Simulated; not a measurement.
# Hg2Pd: one candidate structure, part 4 of 4

Aim: relax Hg2Pd from this start, CaCl2 type (Pnnm, No. 58), and see where it ends.

DFT PBE, scalar-relativistic, plane waves, PAW.

## Step 5: Relaxing cell and atoms

The input, input.yaml:

```yaml
crystal:
  lattice:
    - [7.1814498652, 0.0, 0.0]
    - [0.0, 7.1814498652, 0.0]
    - [0.0, 0.0, 2.9870470375]
  atoms:
    - { symbol: Hg, position: [0.2317542065, 0.7682457935, 0.5] }
    - { symbol: Hg, position: [0.7317542065, 0.7317542065, 0.0] }
    - { symbol: Hg, position: [0.7682457935, 0.2317542065, 0.5] }
    - { symbol: Hg, position: [0.2682457935, 0.2682457935, 0.0] }
    - { symbol: Pd, position: [0.5, 0.5, 0.5] }
    - { symbol: Pd, position: [0.0, 0.0, 0.0] }
basis:
  ecutwfc: 420
kpoints:
  mp_grid: { grid: [6, 6, 12] }
hamiltonian:
  xc: pbe
scf:
  occupations: { method: gaussian, width: 0.1 }
output:
  forces: true
  stress: true
  eigenvalues: true
relax:
  adjacent_minimum: "off"
  f_tol: 0.01
  max_steps: 80
  cell: { stress_tol: 0.05 }
```

Run with:

```
> dft run input.yaml --threads 1 --pin off --max-ram 2560MiB --backend cpu --events-out ev --progress --plain --runs-dir out
```

What it wrote:

```text
Warning: RAYON_NUM_THREADS=1 ignored (pool sized by the plan → 1); use --threads N
Engine: dft, aarch64-unknown-linux-gnu
Pseudopotentials: kind: paw
Pseudopotential: Hg, paw, valence charge 20, recommended cutoff 420 eV (normal), Hg.paw
Pseudopotential: Pd, paw, valence charge 18, recommended cutoff 420 eV (normal), Pd.paw
Functional definition: PBE
  parameter kappa = 0.804
  parameter beta = 0.06672455060314922
  exchange = pbe_x(kappa = kappa, mu = beta*pi^2/3)
  correlation = pbe_c(beta = beta)
Crystal: 6 atoms, lattice volume = 154.052 Å³
Basis set: ecut = 420 eV, 2969 PW (Γ), exchange–correlation on 100×100×40 points (8 copies of the dense FFT grid, shifted against one another)
Bands: 70, of which v1, the nominal top of the filled ones, is band 58 counted from 1 (57 counted from 0)
Symmetry: 16 space group operations
Space group: P42/mnm (ITA 136), of the structure as read, at distance tolerance 5.4e-5 Å
k-points: 70 of 432
Non-local potential: Hg, projectors of the file, l = 0: 3, l = 1: 2, l = 2: 2, l = 3: 1
Non-local potential: Pd, projectors of the file, l = 0: 2, l = 1: 2, l = 2: 2, l = 3: 1
PAW form: soft (Blöchl's): semilocal exchange-correlation on the pseudo side does not see the compensation charge
PAW one-centre angular grid: Hg, 590 points (default); XC on 64 Gauss nodes
PAW one-centre angular grid: Pd, 590 points (default); XC on 64 Gauss nodes
Initial density: superposition of atomic densities (neutral atoms: chi_scale 0, normalization atom), corrected by the library's trained network
Initial wavefunctions: pseudopotential atomic-orbital guess
Functional: x = pbe(κ = 0.804, μ = 0.2195149727645171), c = pbe(β = 0.06672455060314922)
SCF iter   1: F=—  HF=-69199.775260 eV  |F-HF|=—  |Δ(HF+E_count)|=         —  Δρ=2.69e-3  dr2=1.12e-2  ethr=1.77e-3  ⟨swp⟩=5.6  Hψ=17280  notcnv=0  defer=74
preconditioner: auto → LDOS  [metal: Δε(μ)=0.061 eV  Ē_g=9.908 eV  σ=0.100 eV  W_gap=0.33  n_scr=42 (ndim 8)  ℏωp=24.7 eV  f_vac=0.141  D(μ)=1.61/eV (n_scr^D=8)  β→1.0]
SCF iter   2: F=—  HF=-69199.778727 eV  |F-HF|=—  |Δ(HF+E_count)|=   3.47e-3  Δρ=2.58e-3  dr2=1.21e-2  ethr=9.63e-6  ⟨swp⟩=2.2  Hψ=9149  notcnv=0  defer=120
SCF iter   3: F=—  HF=-69199.776614 eV  |F-HF|=—  |Δ(HF+E_count)|=   2.11e-3  Δρ=6.13e-4  dr2=5.51e-4  ethr=9.63e-6  ⟨swp⟩=2.0  Hψ=7164  notcnv=0  defer=120
SCF iter   4: F=—  HF=-69199.776499 eV  |F-HF|=—  |Δ(HF+E_count)|=   1.15e-4  Δρ=9.90e-5  dr2=1.20e-5  ethr=4.75e-7  ⟨swp⟩=2.0  Hψ=8289  notcnv=0  defer=120
SCF iter   5: F=—  HF=-69199.776458 eV  |F-HF|=—  |Δ(HF+E_count)|=   4.08e-5  Δρ=3.21e-5  dr2=1.49e-6  ethr=1.03e-8  ⟨swp⟩=2.0  Hψ=8155  notcnv=0  defer=120
SCF iter   6: F=-69199.776458 eV  HF=-69199.776458 eV  |F-HF|=9.34e-9  |Δ(HF+E_count)|=   3.54e-7  Δρ=5.64e-6  dr2=4.39e-8  ethr=8.62e-11  ⟨swp⟩=8.2  Hψ=21940  notcnv=0
SCF 1 converged in 6 iterations: F = -69199.776458 eV  dr2 = 4.39e-8
relax step   1: F+E_penalty+E_count = -69199.77645782 eV  Δ(F+E_penalty+E_count) = +0.000e0 eV  max|allowed force component| = 5.146e-3 eV/Å  Δτ_max = 0.0000 Å  P = -0.118 GPa  Ω = 154.052 Å³  (6 SCF iters, dr2 threshold 1.00e-7 eV, accepted)
Crystal: 6 atoms, lattice volume = 153.536 Å³
Basis set: ecut = 420 eV, 2965 PW (Γ), exchange–correlation on 100×100×40 points (8 copies of the dense FFT grid, shifted against one another)
Initial density: handed on by an earlier stage of this run
Initial wavefunctions: those handed on with the density
iter 1 solved again at ethr=3.26e-7 eV; its pass at ethr=3.10e-3 eV (dr2=3.78e-4 eV) is discarded
SCF iter   1: F=—  HF=-69199.776944 eV  |F-HF|=—  |Δ(HF+E_count)|=         —  Δρ=3.83e-4  dr2=3.78e-4  ethr=3.26e-7  ⟨swp⟩=2.1  Hψ=19138  notcnv=0
preconditioner: auto → LDOS  [metal: Δε(μ)=0.061 eV  Ē_g=9.923 eV  σ=0.100 eV  W_gap=0.33  n_scr=42 (ndim 8)  ℏωp=24.7 eV  f_vac=0.139  D(μ)=1.61/eV (n_scr^D=8)  β→1.0]
SCF iter   2: F=—  HF=-69199.776950 eV  |F-HF|=—  |Δ(HF+E_count)|=   6.20e-6  Δρ=4.50e-4  dr2=3.58e-4  ethr=3.26e-7  ⟨swp⟩=2.0  Hψ=7698  notcnv=0
SCF iter   3: F=—  HF=-69199.776893 eV  |F-HF|=—  |Δ(HF+E_count)|=   5.69e-5  Δρ=3.43e-5  dr2=1.18e-6  ethr=3.09e-7  ⟨swp⟩=2.0  Hψ=5639  notcnv=0
SCF iter   4: F=—  HF=-69199.776853 eV  |F-HF|=—  |Δ(HF+E_count)|=   3.98e-5  Δρ=8.61e-6  dr2=7.19e-8  ethr=7.08e-11  ⟨swp⟩=6.5  Hψ=19943  notcnv=0
SCF iter   5: F=-69199.776853 eV  HF=-69199.776853 eV  |F-HF|=4.38e-9  |Δ(HF+E_count)|=   1.11e-8  Δρ=2.61e-6  dr2=9.74e-9  ethr=6.19e-11  ⟨swp⟩=2.0  Hψ=17713  notcnv=0
SCF 2 converged in 5 iterations: F = -69199.776853 eV  dr2 = 9.74e-9
relax step   2: F+E_penalty+E_count = -69199.77685322 eV  Δ(F+E_penalty+E_count) = -3.954e-4 eV  max|allowed force component| = 2.235e-3 eV/Å  Δτ_max = 0.0011 Å  P = +0.060 GPa  Ω = 153.536 Å³  energy of the carried Pulay correction = +1.562e-4 eV  (5 SCF iters, dr2 threshold 8.21e-8 eV, accepted)
Crystal: 6 atoms, lattice volume = 153.731 Å³
iter 1 solved again at ethr=2.31e-8 eV; its pass at ethr=3.10e-3 eV (dr2=2.68e-5 eV) is discarded
SCF iter   1: F=—  HF=-69199.776878 eV  |F-HF|=—  |Δ(HF+E_count)|=         —  Δρ=1.30e-4  dr2=3.88e-5  ethr=2.31e-8  ⟨swp⟩=2.0  Hψ=18587  notcnv=0
preconditioner: auto → LDOS  [metal: Δε(μ)=0.063 eV  Ē_g=9.918 eV  σ=0.100 eV  W_gap=0.35  n_scr=42 (ndim 8)  ℏωp=24.7 eV  f_vac=0.139  D(μ)=1.61/eV (n_scr^D=8)  β→1.0]
SCF iter   2: F=—  HF=-69199.776851 eV  |F-HF|=—  |Δ(HF+E_count)|=   2.66e-5  Δρ=1.54e-4  dr2=4.02e-5  ethr=2.31e-8  ⟨swp⟩=2.0  Hψ=8524  notcnv=0
SCF iter   3: F=—  HF=-69199.776831 eV  |F-HF|=—  |Δ(HF+E_count)|=   1.98e-5  Δρ=3.05e-5  dr2=1.25e-6  ethr=2.31e-8  ⟨swp⟩=2.1  Hψ=8131  notcnv=0
SCF iter   4: F=—  HF=-69199.776833 eV  |F-HF|=—  |Δ(HF+E_count)|=   1.98e-6  Δρ=2.34e-6  dr2=9.75e-9  ethr=9.45e-12  ⟨swp⟩=3.3  Hψ=21676  notcnv=0
SCF iter   5: F=-69199.776833 eV  HF=-69199.776833 eV  |F-HF|=1.24e-9  |Δ(HF+E_count)|=  3.35e-10  Δρ=9.77e-7  dr2=1.46e-9  ethr=8.40e-12  ⟨swp⟩=2.0  Hψ=16505  notcnv=0
SCF 3 converged in 5 iterations: F = -69199.776833 eV  dr2 = 1.46e-9
relax step   3: F+E_penalty+E_count = -69199.77683326 eV  Δ(F+E_penalty+E_count) = +1.996e-5 eV  max|allowed force component| = 3.670e-4 eV/Å  Δτ_max = 0.0006 Å  P = -0.005 GPa  Ω = 153.731 Å³  energy of the carried Pulay correction = +9.883e-5 eV  (5 SCF iters, dr2 threshold 1.10e-8 eV, accepted)
Basis set: ecut = 420 eV, 2965 PW (Γ), exchange–correlation on 96×96×40 points (8 copies of the dense FFT grid, shifted against one another)
Initial wavefunctions: pseudopotential atomic-orbital guess (no wavefunctions were taken with the density)
iter 1 solved again at ethr=6.90e-8 eV; its pass at ethr=3.10e-3 eV (dr2=8.01e-5 eV) is discarded
SCF iter   1: F=—  HF=-69199.776883 eV  |F-HF|=—  |Δ(HF+E_count)|=         —  Δρ=6.25e-6  dr2=1.35e-8  ethr=6.90e-8  ⟨swp⟩=3.1  Hψ=29234  notcnv=0
eigensolver tolerance schedule: the retry pair's looser diagonalisation over-reported the residual by 5945.17 of it (diagonalisation noise at 0.15 of the residual, at the tolerance the schedule requests for it); recorded, not acted on — ethr = c·dr2/N_el stays at c = 1.0e-1
preconditioner: auto → LDOS  [metal: Δε(μ)=0.063 eV  Ē_g=9.918 eV  σ=0.100 eV  W_gap=0.34  n_scr=42 (ndim 8)  ℏωp=24.7 eV  f_vac=0.140  D(μ)=1.61/eV (n_scr^D=8)  β→1.0]
SCF iter   2: F=—  HF=-69199.776737 eV  |F-HF|=—  |Δ(HF+E_count)|=   1.46e-4  Δρ=3.51e-6  dr2=1.38e-8  ethr=1.16e-11  ⟨swp⟩=3.0  Hψ=10427  notcnv=0
SCF iter   3: F=—  HF=-69199.776737 eV  |F-HF|=—  |Δ(HF+E_count)|=   4.32e-9  Δρ=1.04e-6  dr2=1.43e-9  ethr=1.16e-11  ⟨swp⟩=2.3  Hψ=8489  notcnv=0
SCF iter   4: F=-69199.776737 eV  HF=-69199.776737 eV  |F-HF|=2.91e-11  |Δ(HF+E_count)|=  1.46e-10  Δρ=2.28e-7  dr2=4.39e-11  ethr=1.00e-12  ⟨swp⟩=4.5  Hψ=20748  notcnv=0
SCF 4 converged in 4 iterations: F = -69199.776737 eV  dr2 = 4.39e-11
relax step   4: F+E_penalty+E_count = -69199.77673695 eV  Δ(F+E_penalty+E_count) = +9.631e-5 eV  max|allowed force component| = 3.683e-4 eV/Å  Δτ_max = 0.0000 Å  P = -0.005 GPa  Ω = 153.731 Å³  stress off target by 9.87e-3 GPa  SCF on the basis re-selected at this cell (its energy is not comparable with the rows above)  (4 SCF iters)
basis re-selected at this cell: Δ(F+E_penalty+E_count) = +9.631e-5 eV, ΔP = +0.001 GPa vs the last step (what re-selecting the basis moved, of the pressure what is left beyond the Pulay correction that the steps carried, after the strain that the cell walked since its last selection, with what the two solves' SCF thresholds leave and, on support functions, any second-order correction that the steps lacked; it is no measure of the basis error at this ecutwfc). The dense FFT grid was sized anew with the basis: this SCF ran on 48×48×20 points, the steps before it on 50×50×20, so part of this shift can come from that change (see relax.cell in the input reference). This SCF's stress stands 9.87e-3 GPa from its target on what of the cell is left free (relax.cell.stress_tol is 5.00e-2 GPa) and its largest allowed force component is 3.68e-4 eV/Å (relax.f_tol is 1.00e-2 eV/Å): within both
SCF converged after 4 iterations
Free energy (F): -69199.776737 eV
Harris-Foulkes:  -69199.776737 eV  (|F-HF|=2.91e-11)
Internal energy: -69199.768679 eV  (E = F + TS)
E sigma→0 (E₀):  -69199.772708 eV
Entropy (-TS):   -0.008058 eV (-1.343 meV/atom)
Fermi energy:    12.030204 eV
--- Per-component energies (eV) ---
  E_band       = -2303.490580
  E_kinetic    = 3445.090817
  E_local      = -17591.133010  (includes V_loc(G=0)·N_el)
  E_nonlocal   = 724.737231
  E_hartree    = 7509.527483
  E_xc         = -1218.395986
  E_vxc        = -1471.246968  (∫ρ·V_xc dr)
  E_paw        = -47280.749237  (= ΣΔE_a)
  E_vpaw       = -2429.996782  (= ΣTr[D̂ρ^β])
  E_aug_tail   = 0.004089  (compensation charges beyond the density's cutoff)
  E_ewald      = -14788.850066
  E_smearing   = -0.008058  (= −TS)
  E_closure    = -0.000000  (closes the sum)
  Σ components = -69199.776737   (vs F -69199.776737, Δ=0.00e0)
--- Forces (eV/Å), atoms counted from 1 ---
  atom   1  Hg    -0.00036830     0.00036830     0.00000000
  atom   2  Hg    -0.00036830    -0.00036830     0.00000000
  atom   3  Hg     0.00036830    -0.00036830     0.00000000
  atom   4  Hg     0.00036830     0.00036830     0.00000000
  atom   5  Pd    -0.00000000     0.00000000     0.00000000
  atom   6  Pd     0.00000000    -0.00000000     0.00000000
  max |Σ_I F_I| component: 4.34e-18 eV/Å
--- Stress (GPa, compression-positive) ---
       -0.001947       0.000000       0.000000
        0.000000      -0.001947       0.000000
        0.000000       0.000000      -0.009872
  P = ⅓ Tr σ = -0.0046 GPa (-0.046 kbar)
--- Band table (eV; the first three rows and the last of 70) ---
  k-point 0: bands = ["-102.5689", "-102.5689", "-102.5689", "-102.5689", "-71.8404", "-71.8404", "-51.0190", "-51.0187", "-51.0187", "-51.0174", "-51.0042", "-51.0040", "-51.0040", "-51.0038", "-51.0029", "-51.0019", "-51.0019", "-51.0011", "-37.6272", "-37.6272", "-37.6229", "-37.6229", "-37.4855", "-37.4854", "4.0316", "4.2243", "4.3332", "4.3332", "4.5934", "4.9691", "5.1069", "5.2292", "5.2292", "5.4872", "5.4872", "5.4945", "5.7490", "5.7490", "5.8651", "5.8825", "5.9790", "6.0318", "6.0762", "6.0762", "6.1304", "7.5798", "7.5798", "7.7047", "8.5016", "8.8040", "9.0333", "9.5319", "9.6620", "10.2742", "10.5229", "10.5229", "10.8538", "10.8538", "12.1114", "12.1114", "12.4212", "12.7489", "16.4990", "17.7151", "17.7151", "20.1519", "21.0428", "22.2384", "22.6186", "22.9014"]
  k-point 1: bands = ["-102.5688", "-102.5688", "-102.5688", "-102.5688", "-71.8400", "-71.8400", "-51.0187", "-51.0184", "-51.0184", "-51.0171", "-51.0076", "-51.0074", "-51.0074", "-51.0072", "-51.0026", "-51.0017", "-51.0017", "-51.0008", "-37.6266", "-37.6266", "-37.6224", "-37.6224", "-37.4913", "-37.4912", "4.1913", "4.3536", "4.4729", "4.4729", "4.6505", "4.9954", "5.1228", "5.2357", "5.2357", "5.4871", "5.4871", "5.5311", "5.6960", "5.6960", "5.7770", "5.8797", "5.8930", "5.9157", "6.0019", "6.0019", "6.0322", "7.6089", "7.6089", "7.8222", "8.6514", "8.9015", "9.1318", "9.6094", "9.7635", "10.2758", "10.3368", "10.3368", "10.8124", "10.8124", "12.4660", "12.4660", "12.5283", "12.7701", "16.5651", "17.9184", "17.9184", "20.3061", "21.1344", "21.4747", "22.2441", "23.0075"]
  k-point 2: bands = ["-102.5686", "-102.5685", "-102.5685", "-102.5685", "-71.8390", "-71.8389", "-51.0180", "-51.0177", "-51.0177", "-51.0167", "-51.0166", "-51.0166", "-51.0166", "-51.0164", "-51.0018", "-51.0010", "-51.0010", "-51.0002", "-37.6252", "-37.6252", "-37.6210", "-37.6210", "-37.5072", "-37.5071", "4.5900", "4.7041", "4.8561", "4.8561", "4.8562", "5.0698", "5.1624", "5.2423", "5.2423", "5.4902", "5.4902", "5.5546", "5.5632", "5.5632", "5.5989", "5.6632", "5.7489", "5.7869", "5.8101", "5.8101", "5.8766", "7.7108", "7.7108", "8.0702", "9.1263", "9.1691", "9.3657", "9.8184", "10.0248", "10.0248", "10.0278", "10.2772", "10.7276", "10.7276", "12.8444", "12.8583", "13.2580", "13.2580", "16.7617", "18.4662", "18.4662", "19.3760", "20.6369", "21.3775", "21.9778", "22.1132"]
  k-point 69: bands = ["-102.5675", "-102.5675", "-102.5675", "-102.5675", "-71.8347", "-71.8347", "-51.0543", "-51.0543", "-51.0542", "-51.0542", "-51.0145", "-51.0145", "-51.0144", "-51.0144", "-50.9981", "-50.9981", "-50.9981", "-50.9981", "-37.6195", "-37.6195", "-37.6154", "-37.6154", "-37.5719", "-37.5719", "4.6378", "4.6378", "4.8089", "4.8089", "4.9908", "4.9908", "5.0202", "5.0202", "5.3108", "5.3108", "5.3255", "5.3255", "5.7466", "5.7466", "5.7601", "5.7601", "6.1619", "6.1619", "6.1921", "6.1921", "8.9259", "8.9259", "9.3675", "9.3675", "9.7159", "9.7159", "9.9905", "9.9905", "10.1118", "10.1118", "11.5757", "11.5757", "12.3126", "12.3126", "12.7637", "12.7637", "12.9485", "12.9485", "17.6587", "17.6587", "18.3025", "18.3025", "18.3683", "18.3683", "18.5614", "18.5614"]
--- Relaxed structure (3 steps of the walk, 3 accepted, 1 SCFs on fresh bases) ---
  F+E_penalty+E_count = -69199.77673695 eV   max|allowed force component| = 3.683e-4 eV/Å   (the final SCF, on the basis selected at the relaxed cell)
  cell:  # Å, volume = 153.7314 Å³
    - [7.170515604199957, 1.6125401128856259e-34, 0.0]
    - [1.6125401128856259e-34, 7.170515604199957, 0.0]
    - [0.0, 0.0, 2.9899363458953934]
  atoms:
    - { symbol: Hg, position: [0.23180613596593816, 0.7681938640340618, 0.5] }
    - { symbol: Hg, position: [0.7318061359659382, 0.7318061359659382, 0.0] }
    - { symbol: Hg, position: [0.7681938640340618, 0.23180613596593816, 0.5] }
    - { symbol: Hg, position: [0.26819386403406187, 0.26819386403406187, 0.0] }
    - { symbol: Pd, position: [0.5, 0.5, 0.5] }
    - { symbol: Pd, position: [-2.516210033806042e-21, 6.2905250845153536e-21, 0.0] }
```

Run time: 2.8 min. Hardware: 1 thread of Arm Neoverse V1, shared host; peak memory 0.75 GiB.

Step by step:

| step | E - E(step 1) (eV/cell) | largest force component (eV/Å) | pressure (GPa) | volume (Å³) |
| --- | --- | --- | --- | --- |
| 1 | 0.0000 | 0.0051 | -0.12 | 154.05 |
| 2 | -0.0004 | 0.0022 | 0.06 | 153.54 |
| 3 | -0.0004 | 0.0004 | -0.01 | 153.73 |
| 4 | -0.0003 | 0.0004 | 0.00 | 153.73 |

Step 1 is the start. Step 4 repeats the geometry before it on a plane-wave basis chosen anew for that cell, so its energy need not be comparable with the rows above.

|  | before | after | change |
| --- | --- | --- | --- |
| a (Å) | 7.181 | 7.171 | -0.2 % |
| b (Å) | 7.181 | 7.171 | -0.2 % |
| c (Å) | 2.987 | 2.990 | +0.1 % |
| volume (Å³/atom) | 25.68 | 25.62 | -0.2 % |
| shortest distance (Å) | 2.724 | 2.720 | -0.2 % |
| space group (0.01 Å) | P4_2/mnm | P4_2/mnm | same |

The run keeps the 16 symmetry operations of the start, so it could not have lowered the symmetry.

## Step 6: The same system, input altered

The input, input.yaml:

```yaml
crystal:
  lattice:
    - [7.1705156042, 0.0, 0.0]
    - [0.0, 7.1705156042, 0.0]
    - [0.0, 0.0, 2.9899363459]
  atoms:
    - { symbol: Hg, position: [0.231806136, 0.768193864, 0.5] }
    - { symbol: Hg, position: [0.731806136, 0.731806136, 0.0] }
    - { symbol: Hg, position: [0.768193864, 0.231806136, 0.5] }
    - { symbol: Hg, position: [0.268193864, 0.268193864, 0.0] }
    - { symbol: Pd, position: [0.5, 0.5, 0.5] }
    - { symbol: Pd, position: [0.0, 0.0, 0.0] }
basis:
  ecutwfc: 420
kpoints:
  mp_grid: { grid: [6, 6, 12] }
hamiltonian:
  xc: pbe
scf:
  occupations: { method: fixed }
  max_iter: 100
output:
  forces: true
  eigenvalues: true
  stress: true
```

Run with:

```
> dft run input.yaml --threads 1 --pin off --max-ram 2560MiB --backend cpu --events-out ev --progress --plain --runs-dir out
```

What it wrote (excerpt; [...] marks lines left out):

```text
Warning: RAYON_NUM_THREADS=1 ignored (pool sized by the plan → 1); use --threads N
[...]
Pseudopotentials: kind: paw
Pseudopotential: Hg, paw, valence charge 20, recommended cutoff 420 eV (normal), Hg.paw
Pseudopotential: Pd, paw, valence charge 18, recommended cutoff 420 eV (normal), Pd.paw
Functional definition: PBE
[...]
Crystal: 6 atoms, lattice volume = 153.731 Å³
[...]
  atom   3  Hg    -0.01959812     0.01959812     0.00000000
  atom   4  Hg    -0.01959812    -0.01959812     0.00000000
  atom   5  Pd     0.00000000    -0.00000000     0.00000000
  atom   6  Pd     0.00000000     0.00000000     0.00000000
[...]
--- Stress (GPa, compression-positive) ---
       -0.090476       0.000000       0.000000
        0.000000      -0.090476       0.000000
        0.000000       0.000000       5.344406
  P = ⅓ Tr σ = 1.7212 GPa (17.212 kbar)
--- Band table (eV; the first three rows and the last of 70) ---
[...]
```

Wall time 45 s (1 thread of Arm Neoverse V1, shared host); peak memory 0.7 GiB.

## Step 7: A look at that input

The program finished normally, with warnings (band overlap at count, metallic iterate). Convergence says nothing about whether the input makes sense.

The suspect setting: scf.occupations.method is fixed; scf.occupations.width is missing. What could go wrong: fixed occupations where they can't hold. The run converged, but that does not make its result sound.

To undo it: set scf.occupations.method to gaussian and scf.occupations.width to 0.1.

| run | ending | energy change | pressure (GPa) | gap (eV) | force (eV/Å) | cycles | time |
| --- | --- | --- | --- | --- | --- | --- | --- |
| step 5 | converged | 0 | 0.0 | 0.00 | 0.00 | - | 2.8 min |
| altered | converged | +114.8 meV/atom (σ→0) | 1.7 | 0.00 | 0.03 | 8 | 45 s |

Changing the smearing moves the energy by +114.8 meV/atom (σ→0 values), and the pressure goes from 0.0 to 1.7 GPa and the largest force goes from 0.00 to 0.03 eV/Å.

## Step 8: Results

The summary covers parts 1 to 4. Changes of volume or cell count from the first structure of part 1.

Formation energies count from the elements, computed with the same settings in runs not shown here.

```
                          quantity                                                                      value
                              cell  a = 7.171 Å, b = 7.171 Å, c = 2.990 Å, α = 90.00°, β = 90.00°, γ = 90.00°
                       space group                                                         P4_2/mnm (No. 136)
                            volume                                                              25.62 Å³/atom
                   gap on the mesh                                                               none (metal)
formation energy from the elements                                                             -0.050 eV/atom
```

The structure ended in another space group than at the start: Pnnm to P4_2/mnm. With -0.05 eV/atom it lies under the elements, which doesn't yet make it stable against other compounds of them. The runs treat Hg without spin-orbit coupling.
